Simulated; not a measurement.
# CaCd3F8: the cell at several levels of theory, part 2 of 3

The system is CaCd3F8 built on the fluorite host prototype, a generated structure that needn't be the ground state.

Plane waves.

## 3. Relaxation with r2SCAN

The cell of step 2 is the starting point.

File input.yaml:

```yaml
crystal:
  lattice:
    - [3.8845493011, -5.4900157101, 0.0]
    - [3.8845493011, 5.4900157101, 0.0]
    - [0.0, 0.0, 3.8797900985]
  atoms:
    - { symbol: Ca, position: [0.0, 0.0, 0.0] }
    - { symbol: F, position: [0.3750855617, 0.6249144383, 0.5] }
    - { symbol: F, position: [0.1249920771, 0.8750079229, 0.5] }
    - { symbol: Cd, position: [0.5, 0.0, 0.5] }
    - { symbol: F, position: [0.8746991068, 0.6249436541, 0.0] }
    - { symbol: F, position: [0.6249436541, 0.8746991068, 0.0] }
    - { symbol: Cd, position: [0.0, 0.5, 0.5] }
    - { symbol: F, position: [0.3750563459, 0.1253008932, 0.0] }
    - { symbol: F, position: [0.1253008932, 0.3750563459, 0.0] }
    - { symbol: Cd, position: [0.5, 0.5, 0.0] }
    - { symbol: F, position: [0.8750079229, 0.1249920771, 0.5] }
    - { symbol: F, position: [0.6249144383, 0.3750855617, 0.5] }
kpoints:
  mp_grid: { grid: [4, 4, 6] }
hamiltonian:
  xc: r2scan
scf:
  occupations: { method: fermi_dirac, width: 0.02 }
relax:
  f_tol: 0.005
  cell: {}
```

What it wrote:

```text
[... 2 set-up lines as earlier in the session ...]
Pseudopotential: Ca, paw, valence charge 10, recommended cutoff 500 eV (meta_gga), Ca.paw
Pseudopotential: F, paw, valence charge 7, recommended cutoff 500 eV (meta_gga), F.paw
Pseudopotential: Cd, paw, valence charge 20, recommended cutoff 500 eV (meta_gga), Cd.paw
Functional definition: r2SCAN
  parameter k0 = 0.174
  parameter k1 = 0.065
  parameter a1 = 4.9479
  exchange = r2scan_x(k0 = k0, k1 = k1, a1 = a1)
  correlation = r2scan_c
Crystal: 12 atoms, lattice volume = 165.483 Å³
Basis set: ecut = 500 eV, 4213 PW (Γ), exchange–correlation on 200×200×120 points (64 copies of the dense FFT grid, shifted against one another)
Bands: 76, of which v1, the nominal top of the filled ones, is band 63 counted from 1 (62 counted from 0)
[... 1 set-up line as earlier in the session ...]
Space group: Cmmm (ITA 65), of the structure as read, at distance tolerance 5.5e-5 Å
k-points: 28 of 96
[... 4 set-up lines as earlier in the session ...]
PAW frozen core: Ca, regenerated for the run's functional (the file was generated under x = pbe(κ = 0.804, μ = 0.2195149727645171), c = pbe(β = 0.06672455060314922))
PAW frozen core: F, regenerated for the run's functional (the file was generated under x = pbe(κ = 0.804, μ = 0.2195149727645171), c = pbe(β = 0.06672455060314922))
PAW frozen core: Cd, regenerated for the run's functional (the file was generated under x = pbe(κ = 0.804, μ = 0.2195149727645171), c = pbe(β = 0.06672455060314922))
PAW one-centre angular grid: Ca, 302 points (default); XC on 160 Gauss nodes
PAW one-centre angular grid: F, 302 points (default); XC on 160 Gauss nodes
PAW one-centre angular grid: Cd, 590 points (default); XC on 160 Gauss nodes
[... 2 set-up lines as earlier in the session ...]
Functional: x = r2scan, c = r2scan; τ floored in thin density (d = 2e-4 eV/Å³)
SCF iter   1: F=—  HF=-33115.971923 eV  |F-HF|=—  |Δ(HF+E_count)|=         —  Δρ=1.02e-2  dr2=1.41e-1  dr2_τ=2.80e-1  ethr=1.77e-3  ⟨swp⟩=8.0  Hψ=8876  notcnv=0  defer=14
preconditioner: auto → Resta (q_TF=auto, 2.607 Å⁻¹)  ε∞=4.0  [insulator: Δε(μ)=4.307 eV  Ē_g=16.730 eV  σ=0.020 eV  W_gap=1.00  n_scr=56 (ndim 8)  ℏωp=28.9 eV  f_vac=0.145  D(μ)=0.00/eV (n_scr^D=0)  ε∞_Penn≈4.0]
SCF iter   2: F=—  HF=-33116.117388 eV  |F-HF|=—  |Δ(HF+E_count)|=   1.45e-1  Δρ=4.77e-3  dr2=1.99e-2  dr2_τ=4.35e-3  ethr=1.12e-4  ⟨swp⟩=3.0  Hψ=4166  notcnv=0  defer=140
SCF iter   3: F=—  HF=-33116.117904 eV  |F-HF|=—  |Δ(HF+E_count)|=   5.17e-4  Δρ=1.79e-3  dr2=3.05e-3  dr2_τ=5.33e-4  ethr=1.58e-5  ⟨swp⟩=3.0  Hψ=3427  notcnv=0  defer=56
automatic band count: iteration 3 solves 73 bands in place of 76: the levels show a gap, and the empty bands left out lie too high to hold charge; the band table lists the bands solved (type scf.n_extra_bands for more)
SCF iter   4: F=—  HF=-33116.116693 eV  |F-HF|=—  |Δ(HF+E_count)|=   1.21e-3  Δρ=4.43e-4  dr2=1.80e-4  dr2_τ=3.15e-5  ethr=2.42e-6  ⟨swp⟩=2.2  Hψ=3561  notcnv=0  defer=56
SCF iter   5: F=—  HF=-33116.116652 eV  |F-HF|=—  |Δ(HF+E_count)|=   4.09e-5  Δρ=1.55e-4  dr2=2.11e-5  dr2_τ=4.59e-6  ethr=1.43e-7  ⟨swp⟩=2.0  Hψ=3386  notcnv=0  defer=56
SCF iter   6: F=—  HF=-33116.118211 eV  |F-HF|=—  |Δ(HF+E_count)|=   1.56e-3  Δρ=3.37e-5  dr2=1.43e-6  dr2_τ=2.32e-7  ethr=1.67e-8  ⟨swp⟩=2.0  Hψ=3305  notcnv=0  defer=56
SCF iter   7: F=—  HF=-33116.118212 eV  |F-HF|=—  |Δ(HF+E_count)|=   1.16e-6  Δρ=1.41e-5  dr2=2.24e-7  dr2_τ=2.20e-8  ethr=1.14e-9  ⟨swp⟩=2.0  Hψ=3416  notcnv=0  defer=56
SCF iter   8: F=-33116.118212 eV  HF=-33116.118212 eV  |F-HF|=2.86e-9  |Δ(HF+E_count)|=   2.13e-8  Δρ=4.29e-6  dr2=2.71e-8  dr2_τ=2.20e-9  ethr=7.94e-11  ⟨swp⟩=4.0  Hψ=6316  notcnv=0
SCF 1 converged in 8 iterations: F = -33116.118212 eV  dr2 = 2.71e-8
relax step   1: F+E_penalty+E_count = -33116.11821175 eV  Δ(F+E_penalty+E_count) = +0.000e0 eV  max|allowed force component| = 8.685e-2 eV/Å  Δτ_max = 0.0000 Å  P = -4.645 GPa  Ω = 165.483 Å³  (8 SCF iters, dr2 threshold 1.00e-7 eV, accepted)
Crystal: 12 atoms, lattice volume = 157.091 Å³
Basis set: ecut = 500 eV, 3931 PW (Γ), exchange–correlation on 200×200×120 points (64 copies of the dense FFT grid, shifted against one another)
Initial density: handed on by an earlier stage of this run
Initial wavefunctions: those handed on with the density
iter 1 solved again at ethr=6.78e-5 eV; its pass at ethr=3.10e-3 eV (dr2=8.54e-2 eV) is discarded
SCF iter   1: F=—  HF=-33116.017137 eV  |F-HF|=—  |Δ(HF+E_count)|=         —  Δρ=6.07e-3  dr2=8.48e-2  dr2_τ=3.99e-1  ethr=6.78e-5  ⟨swp⟩=2.5  Hψ=8772  notcnv=0
automatic band count: iteration 1 solves 73 bands in place of 76: the levels show a gap, and the empty bands left out lie too high to hold charge; the band table lists the bands solved (type scf.n_extra_bands for more)
preconditioner: auto → Resta (q_TF=auto, 2.630 Å⁻¹)  ε∞=4.3  [insulator: Δε(μ)=4.285 eV  Ē_g=16.231 eV  σ=0.020 eV  W_gap=1.00  n_scr=56 (ndim 8)  ℏωp=29.6 eV  f_vac=0.128  D(μ)=0.00/eV (n_scr^D=0)  ε∞_Penn≈4.3]
SCF iter   2: F=—  HF=-33116.252597 eV  |F-HF|=—  |Δ(HF+E_count)|=   2.35e-1  Δρ=3.33e-3  dr2=2.00e-2  dr2_τ=1.17e-3  ethr=6.73e-5  ⟨swp⟩=3.2  Hψ=3986  notcnv=0
SCF iter   3: F=—  HF=-33116.245404 eV  |F-HF|=—  |Δ(HF+E_count)|=   7.19e-3  Δρ=1.54e-3  dr2=3.80e-3  dr2_τ=2.96e-4  ethr=1.59e-5  ⟨swp⟩=2.0  Hψ=3584  notcnv=0  defer=140
SCF iter   4: F=—  HF=-33116.246027 eV  |F-HF|=—  |Δ(HF+E_count)|=   6.23e-4  Δρ=4.80e-4  dr2=4.31e-4  dr2_τ=4.90e-5  ethr=3.01e-6  ⟨swp⟩=2.0  Hψ=3209  notcnv=0  defer=140
SCF iter   5: F=—  HF=-33116.246301 eV  |F-HF|=—  |Δ(HF+E_count)|=   2.74e-4  Δρ=1.52e-4  dr2=3.67e-5  dr2_τ=3.05e-6  ethr=3.42e-7  ⟨swp⟩=2.0  Hψ=3044  notcnv=0  defer=140
SCF iter   6: F=—  HF=-33116.246325 eV  |F-HF|=—  |Δ(HF+E_count)|=   2.36e-5  Δρ=1.24e-4  dr2=1.48e-5  dr2_τ=1.41e-6  ethr=2.91e-8  ⟨swp⟩=2.0  Hψ=3443  notcnv=0  defer=140
SCF iter   7: F=-33116.246325 eV  HF=-33116.246325 eV  |F-HF|=5.72e-7  |Δ(HF+E_count)|=   5.11e-7  Δρ=2.44e-5  dr2=8.54e-7  dr2_τ=8.03e-8  ethr=9.52e-10  ⟨swp⟩=3.0  Hψ=7444  notcnv=0
SCF 2 converged in 7 iterations: F = -33116.246325 eV  dr2 = 8.54e-7
relax step   2: F+E_penalty+E_count = -33116.24632509 eV  Δ(F+E_penalty+E_count) = -1.281e-1 eV  max|allowed force component| = 5.577e-2 eV/Å  Δτ_max = 0.0125 Å  P = +0.366 GPa  Ω = 157.091 Å³  energy of the carried Pulay correction = +8.021e-3 eV  (7 SCF iters, dr2 threshold 1.20e-6 eV, accepted)
Crystal: 12 atoms, lattice volume = 157.629 Å³
Basis set: ecut = 500 eV, 3975 PW (Γ), exchange–correlation on 200×200×120 points (64 copies of the dense FFT grid, shifted against one another)
iter 1 solved again at ethr=8.51e-7 eV; its pass at ethr=3.10e-3 eV (dr2=1.07e-3 eV) is discarded
SCF iter   1: F=—  HF=-33116.241585 eV  |F-HF|=—  |Δ(HF+E_count)|=         —  Δρ=9.84e-4  dr2=9.53e-4  dr2_τ=1.48e-2  ethr=8.51e-7  ⟨swp⟩=2.2  Hψ=8543  notcnv=0
automatic band count: iteration 1 solves 73 bands in place of 76: the levels show a gap, and the empty bands left out lie too high to hold charge; the band table lists the bands solved (type scf.n_extra_bands for more)
preconditioner: auto → Resta (q_TF=auto, 2.628 Å⁻¹)  ε∞=4.3  [insulator: Δε(μ)=4.351 eV  Ē_g=16.211 eV  σ=0.020 eV  W_gap=1.00  n_scr=56 (ndim 8)  ℏωp=29.6 eV  f_vac=0.141  D(μ)=0.00/eV (n_scr^D=0)  ε∞_Penn≈4.3]
SCF iter   2: F=—  HF=-33116.246825 eV  |F-HF|=—  |Δ(HF+E_count)|=   5.24e-3  Δρ=3.91e-4  dr2=1.61e-4  dr2_τ=1.66e-5  ethr=7.56e-7  ⟨swp⟩=2.0  Hψ=3725  notcnv=0
SCF iter   3: F=—  HF=-33116.247022 eV  |F-HF|=—  |Δ(HF+E_count)|=   1.98e-4  Δρ=1.46e-4  dr2=2.61e-5  dr2_τ=2.83e-6  ethr=1.28e-7  ⟨swp⟩=2.0  Hψ=3433  notcnv=0
SCF iter   4: F=—  HF=-33116.247018 eV  |F-HF|=—  |Δ(HF+E_count)|=   4.65e-6  Δρ=4.76e-5  dr2=3.42e-6  dr2_τ=3.27e-7  ethr=2.07e-8  ⟨swp⟩=2.0  Hψ=2745  notcnv=0
SCF iter   5: F=-33116.247018 eV  HF=-33116.247018 eV  |F-HF|=6.53e-8  |Δ(HF+E_count)|=   1.44e-7  Δρ=1.51e-5  dr2=2.95e-7  dr2_τ=3.06e-8  ethr=2.68e-10  ⟨swp⟩=2.9  Hψ=7509  notcnv=0
SCF 3 converged in 5 iterations: F = -33116.247018 eV  dr2 = 2.95e-7
relax step   3: F+E_penalty+E_count = -33116.24701806 eV  Δ(F+E_penalty+E_count) = -6.930e-4 eV  max|allowed force component| = 1.475e-2 eV/Å  Δτ_max = 0.0069 Å  P = -0.025 GPa  Ω = 157.629 Å³  energy of the carried Pulay correction = +7.487e-3 eV  (5 SCF iters, dr2 threshold 3.38e-7 eV, accepted)
Crystal: 12 atoms, lattice volume = 157.609 Å³
Basis set: ecut = 500 eV, 3967 PW (Γ), exchange–correlation on 200×200×120 points (64 copies of the dense FFT grid, shifted against one another)
iter 1 solved again at ethr=2.64e-8 eV; its pass at ethr=3.10e-3 eV (dr2=3.32e-5 eV) is discarded
SCF iter   1: F=—  HF=-33116.245419 eV  |F-HF|=—  |Δ(HF+E_count)|=         —  Δρ=2.07e-4  dr2=3.18e-5  dr2_τ=7.01e-4  ethr=2.64e-8  ⟨swp⟩=2.1  Hψ=7012  notcnv=0
automatic band count: iteration 1 solves 73 bands in place of 76: the levels show a gap, and the empty bands left out lie too high to hold charge; the band table lists the bands solved (type scf.n_extra_bands for more)
preconditioner: auto → Resta (q_TF=auto, 2.628 Å⁻¹)  ε∞=4.3  [insulator: Δε(μ)=4.353 eV  Ē_g=16.213 eV  σ=0.020 eV  W_gap=1.00  n_scr=56 (ndim 8)  ℏωp=29.6 eV  f_vac=0.141  D(μ)=0.00/eV (n_scr^D=0)  ε∞_Penn≈4.3]
SCF iter   2: F=—  HF=-33116.245585 eV  |F-HF|=—  |Δ(HF+E_count)|=   1.66e-4  Δρ=7.57e-5  dr2=4.29e-6  dr2_τ=6.82e-7  ethr=2.53e-8  ⟨swp⟩=2.0  Hψ=3444  notcnv=0
SCF iter   3: F=—  HF=-33116.247095 eV  |F-HF|=—  |Δ(HF+E_count)|=   1.51e-3  Δρ=2.03e-5  dr2=3.56e-7  dr2_τ=4.76e-8  ethr=3.40e-9  ⟨swp⟩=2.0  Hψ=3432  notcnv=0
SCF iter   4: F=—  HF=-33116.247095 eV  |F-HF|=—  |Δ(HF+E_count)|=   2.01e-8  Δρ=5.83e-6  dr2=3.57e-8  dr2_τ=4.41e-9  ethr=2.83e-10  ⟨swp⟩=2.0  Hψ=3389  notcnv=0
SCF iter   5: F=-33116.247095 eV  HF=-33116.247095 eV  |F-HF|=9.68e-10  |Δ(HF+E_count)|=   4.95e-9  Δρ=1.91e-6  dr2=5.21e-9  dr2_τ=4.76e-10  ethr=1.08e-11  ⟨swp⟩=4.0  Hψ=6482  notcnv=0
SCF 4 converged in 5 iterations: F = -33116.247095 eV  dr2 = 5.21e-9
relax step   4: F+E_penalty+E_count = -33116.24709502 eV  Δ(F+E_penalty+E_count) = -7.696e-5 eV  max|allowed force component| = 1.169e-3 eV/Å  Δτ_max = 0.0015 Å  P = -0.007 GPa  Ω = 157.609 Å³  energy of the carried Pulay correction = +7.507e-3 eV  (5 SCF iters, dr2 threshold 1.36e-8 eV, accepted)
Initial wavefunctions: pseudopotential atomic-orbital guess (no wavefunctions were taken with the density)
iter 1 solved again at ethr=4.61e-8 eV; its pass at ethr=3.10e-3 eV (dr2=5.81e-5 eV) is discarded
SCF iter   1: F=—  HF=-33116.239027 eV  |F-HF|=—  |Δ(HF+E_count)|=         —  Δρ=2.34e-4  dr2=8.86e-6  dr2_τ=4.13e-5  ethr=4.61e-8  ⟨swp⟩=3.3  Hψ=16750  notcnv=0
preconditioner: auto → Resta (q_TF=auto, 2.628 Å⁻¹)  ε∞=4.1  [insulator: Δε(μ)=4.352 eV  Ē_g=16.859 eV  σ=0.020 eV  W_gap=1.00  n_scr=56 (ndim 8)  ℏωp=29.6 eV  f_vac=0.140  D(μ)=0.00/eV (n_scr^D=0)  ε∞_Penn≈4.1]
SCF iter   2: F=—  HF=-33116.239042 eV  |F-HF|=—  |Δ(HF+E_count)|=   1.45e-5  Δρ=1.19e-4  dr2=2.55e-6  dr2_τ=4.11e-6  ethr=7.03e-9  ⟨swp⟩=2.3  Hψ=3238  notcnv=0
SCF iter   3: F=—  HF=-33116.239046 eV  |F-HF|=—  |Δ(HF+E_count)|=   4.31e-6  Δρ=2.62e-5  dr2=3.09e-7  dr2_τ=1.53e-7  ethr=2.02e-9  ⟨swp⟩=2.0  Hψ=3528  notcnv=0
SCF iter   4: F=—  HF=-33116.239046 eV  |F-HF|=—  |Δ(HF+E_count)|=   2.26e-8  Δρ=2.68e-6  dr2=3.36e-9  dr2_τ=2.40e-9  ethr=2.45e-10  ⟨swp⟩=2.0  Hψ=3528  notcnv=0
SCF iter   5: F=—  HF=-33116.239046 eV  |F-HF|=—  |Δ(HF+E_count)|=  5.17e-10  Δρ=5.88e-7  dr2=2.45e-10  dr2_τ=7.65e-11  ethr=2.67e-12  ⟨swp⟩=2.8  Hψ=3731  notcnv=0
SCF iter   6: F=-33116.239046 eV  HF=-33116.239046 eV  |F-HF|=0.00e0  |Δ(HF+E_count)|=  3.49e-10  Δρ=1.67e-7  dr2=3.64e-11  dr2_τ=2.63e-12  ethr=1.00e-12  ⟨swp⟩=4.1  Hψ=6683  notcnv=0
SCF 5 converged in 6 iterations: F = -33116.239046 eV  dr2 = 3.64e-11
relax step   5: F+E_penalty+E_count = -33116.23904629 eV  Δ(F+E_penalty+E_count) = +8.049e-3 eV  max|allowed force component| = 1.147e-3 eV/Å  Δτ_max = 0.0000 Å  P = +0.018 GPa  Ω = 157.609 Å³  stress off target by 1.94e-2 GPa  SCF on the basis re-selected at this cell (its energy is not comparable with the rows above)  (6 SCF iters)
basis re-selected at this cell: Δ(F+E_penalty+E_count) = +8.049e-3 eV, ΔP = +0.025 GPa vs the last step (what re-selecting the basis moved, of the pressure what is left beyond the Pulay correction that the steps carried, after the strain that the cell walked since its last selection, with what the two solves' SCF thresholds leave and, on support functions, any second-order correction that the steps lacked; it is no measure of the basis error at this ecutwfc). This SCF's stress stands 1.94e-2 GPa from its target on what of the cell is left free (relax.cell.stress_tol is 5.00e-2 GPa) and its largest allowed force component is 1.15e-3 eV/Å (relax.f_tol is 5.00e-3 eV/Å): within both
SCF converged after 6 iterations
Free energy (F): -33116.239046 eV
Harris-Foulkes:  -33116.239046 eV  (|F-HF|=0.00e0)
Internal energy: -33116.239046 eV  (E = F + TS)
E sigma→0 (E₀):  -33116.239046 eV
Fermi energy:    7.393961 eV
--- Per-component energies (eV) ---
  E_band       = -1787.574398
  E_kinetic    = 3464.583979
  E_local      = -15063.916338  (includes V_loc(G=0)·N_el)
  E_nonlocal   = 760.931201
  E_hartree    = 6548.714610
  E_xc         = -1275.751040
  E_vxc        = -1858.231833  (∫ρ·V_xc dr)
  E_paw        = -14817.586160  (= ΣΔE_a)
  E_vpaw       = -2318.106805  (= ΣTr[D̂ρ^β])
  E_aug_tail   = 0.009238  (compensation charges beyond the density's cutoff)
  E_vtau       = 129.726772  (kinetic-family band-sum trace: ∫τ·v_τ [+ j·A + Jᵃ·Aᵃ] dr)
  E_ewald      = -12731.058428
  E_core_change = -2.166110  (= ΣΔE_core)
  E_smearing   = -0.000000  (= −TS)
  E_closure    = -0.000000  (closes the sum)
  Σ components = -33116.239046   (vs F -33116.239046, Δ=0.00e0)
--- Forces (eV/Å), atoms counted from 1 ---
  atom   1  Ca     0.00000000    -0.00000000     0.00000000
  atom   2  F     -0.00000000    -0.00114678    -0.00000000
  atom   3  F      0.00000000     0.00087001     0.00000000
  atom   4  Cd     0.00000000     0.00000000     0.00000000
  atom   5  F     -0.00037782     0.00084617    -0.00000000
  atom   6  F     -0.00037782    -0.00084617    -0.00000000
  atom   7  Cd    -0.00000000    -0.00000000     0.00000000
  atom   8  F      0.00037782     0.00084617     0.00000000
  atom   9  F      0.00037782    -0.00084617     0.00000000
  atom  10  Cd     0.00000000     0.00000000     0.00000000
  atom  11  F     -0.00000000    -0.00087001    -0.00000000
  atom  12  F      0.00000000     0.00114678     0.00000000
  max |Σ_I F_I| component: 1.08e-19 eV/Å
--- Stress (GPa, compression-positive) ---
        0.019436       0.000000       0.000000
        0.000000       0.017138       0.000000
        0.000000       0.000000       0.017687
  P = ⅓ Tr σ = 0.0181 GPa (0.181 kbar)
--- Band table (eV; the first three rows and the last of 28) ---
  k-point 0: bands = ["-95.7523", "-95.7523", "-95.7270", "-55.9605", "-55.9602", "-55.9552", "-55.9546", "-55.9546", "-55.9541", "-55.9343", "-55.9308", "-55.9287", "-32.2978", "-16.6115", "-16.3847", "-16.2224", "-16.1531", "-16.1245", "-16.1147", "-15.9686", "-15.6261", "-12.4453", "-12.2797", "-12.1676", "-0.3204", "-0.2895", "-0.2776", "-0.0322", "-0.0037", "0.0567", "0.2579", "0.4049", "0.7188", "0.7577", "0.7829", "0.8114", "0.8484", "0.8597", "1.0402", "2.0526", "2.4158", "2.4298", "2.5191", "3.0194", "3.0696", "3.0974", "3.3868", "3.4648", "3.5220", "3.5616", "3.6552", "3.8433", "3.9637", "4.3168", "4.3273", "4.3300", "4.6989", "4.7031", "4.7134", "4.7436", "4.7677", "5.0621", "5.0859", "9.5672", "13.1402", "13.5902", "14.6139", "15.0101", "15.1689", "15.2343", "16.2897", "16.3526", "16.6463", "16.9239", "18.1791", "18.6436"]
  k-point 1: bands = ["-95.7523", "-95.7523", "-95.7270", "-55.9605", "-55.9602", "-55.9552", "-55.9549", "-55.9549", "-55.9541", "-55.9342", "-55.9311", "-55.9287", "-32.2945", "-16.5747", "-16.3310", "-16.2252", "-16.1535", "-16.1398", "-16.1171", "-16.0176", "-15.6742", "-12.3641", "-12.2779", "-12.2203", "-0.2131", "-0.2074", "-0.1558", "0.0504", "0.1070", "0.1280", "0.3008", "0.4164", "0.6864", "0.7273", "0.7362", "0.7843", "0.7883", "0.7891", "0.9586", "1.8696", "2.1782", "2.5830", "2.6495", "2.7433", "2.9698", "3.0437", "3.4099", "3.4892", "3.5112", "3.6506", "3.7330", "3.8579", "4.0806", "4.1156", "4.2385", "4.2487", "4.5980", "4.7221", "4.7404", "4.7477", "4.8263", "4.9286", "5.0104", "10.1430", "13.3273", "13.7064", "14.7093", "14.8041", "15.2127", "15.8595", "16.3595", "16.4272", "16.5557", "17.2098", "17.6412", "17.9409"]
  k-point 2: bands = ["-95.7523", "-95.7523", "-95.7270", "-55.9604", "-55.9601", "-55.9555", "-55.9555", "-55.9551", "-55.9541", "-55.9342", "-55.9317", "-55.9286", "-32.2878", "-16.4976", "-16.2375", "-16.2307", "-16.1898", "-16.1131", "-16.1038", "-16.1006", "-15.8044", "-12.3265", "-12.2743", "-12.2100", "-0.0612", "-0.0415", "0.1778", "0.2266", "0.2434", "0.2809", "0.4088", "0.5253", "0.5914", "0.6172", "0.6415", "0.6962", "0.7488", "0.7597", "0.8564", "1.7270", "1.8533", "2.3635", "2.4724", "2.8463", "2.9987", "3.0233", "3.2569", "3.2800", "3.3845", "3.6585", "3.6757", "3.8294", "3.9984", "3.9991", "4.0477", "4.2999", "4.4316", "4.6809", "4.7500", "4.8596", "4.8646", "4.8727", "5.0789", "11.4697", "13.7503", "13.7997", "14.5004", "14.8930", "15.5818", "16.0280", "16.2801", "16.7394", "16.8784", "16.9541", "17.1844", "18.1246"]
  k-point 27: bands = ["-95.7523", "-95.7523", "-95.7270", "-55.9604", "-55.9600", "-55.9559", "-55.9558", "-55.9551", "-55.9540", "-55.9342", "-55.9320", "-55.9286", "-32.2845", "-16.4246", "-16.3517", "-16.1599", "-16.1529", "-16.1440", "-16.1212", "-15.9691", "-15.9682", "-12.3834", "-12.2828", "-12.1309", "-0.1130", "-0.0187", "0.0041", "0.1423", "0.1611", "0.1775", "0.5133", "0.6527", "0.7026", "0.8323", "0.8331", "0.8569", "0.9145", "0.9273", "1.0470", "1.8828", "2.2199", "2.2753", "2.4242", "2.4282", "2.5238", "2.5627", "3.0470", "3.1028", "3.2268", "3.3858", "3.5415", "3.6657", "3.6796", "4.0624", "4.0649", "4.5113", "4.6995", "4.7039", "4.7242", "4.9872", "5.0301", "5.0741", "5.1235", "13.1373", "13.5421", "13.6753", "14.7247", "15.0415", "15.0581", "15.0784", "16.2109", "16.2852", "16.4326", "16.5360", "16.6447", "17.9776"]
--- Relaxed structure (4 steps of the walk, 4 accepted, 1 SCFs on fresh bases) ---
  F+E_penalty+E_count = -33116.23904629 eV   max|allowed force component| = 1.147e-3 eV/Å   (the final SCF, on the basis selected at the relaxed cell)
  cell:  # Å, volume = 157.6093 Å³
    - [3.8216628707755906, -5.401771212591303, 0.0]
    - [3.8216628707755906, 5.401771212591303, 0.0]
    - [0.0, 0.0, 3.8173611526922784]
  atoms:
    - { symbol: Ca, position: [-1.5562976090599706e-20, 1.3237090278959504e-20, 0.0] }
    - { symbol: F, position: [0.3751531855506596, 0.6248468144493404, 0.5] }
    - { symbol: F, position: [0.12563764827065688, 0.8743623517293431, 0.5] }
    - { symbol: Cd, position: [0.5, -2.7755575615628914e-17, 0.5] }
    - { symbol: F, position: [0.874320221472185, 0.6240044592971041, 0.0] }
    - { symbol: F, position: [0.6240044592971041, 0.874320221472185, 0.0] }
    - { symbol: Cd, position: [-2.7755575615628914e-17, 0.5, 0.5] }
    - { symbol: F, position: [0.37599554070289554, 0.12567977852781456, 0.0] }
    - { symbol: F, position: [0.12567977852781456, 0.37599554070289554, 0.0] }
    - { symbol: Cd, position: [0.49999999999999994, 0.49999999999999994, 0.0] }
    - { symbol: F, position: [0.8743623517293431, 0.12563764827065688, 0.5] }
    - { symbol: F, position: [0.6248468144493404, 0.3751531855506596, 0.5] }
```

Wall time 22 s (1 × NVIDIA H100 80GB HBM3 with 2 threads of AMD EPYC 7R13 (Zen 3), shared host); peak host memory 1.1 GiB.

Ionic steps:

```
step  energy change (meV/atom)  largest force (eV/Å)  pressure (GPa)  volume (Å³/atom)
   1                       0.0                0.0868           -4.65            13.790
   2                     -10.7                0.0558            0.37            13.091
   3                     -10.7                0.0148           -0.03            13.136
   4                     -10.7                0.0012           -0.01            13.134
   5                     -10.1                0.0011            0.02            13.134
```

Step 5 solves the same cell on a plane-wave basis chosen anew, so the energy can jump there without a move.

The table lists every geometry solved, with passes on a fresh basis, whose energies don't compare exactly with the rows above.

|  | before | after | change |
| --- | --- | --- | --- |
| a (Å) | 7.769 | 7.643 | -1.62 % |
| b (Å) | 10.980 | 10.804 | -1.61 % |
| c (Å) | 3.880 | 3.817 | -1.61 % |
| volume (Å³/atom) | 13.790 | 13.134 | -4.76 % |
| shortest distance (Å) | 2.376 | 2.336 | -1.69 % |
| space group | Cmmm | Cmmm | same |

(Part 2 of 3 ends here.)
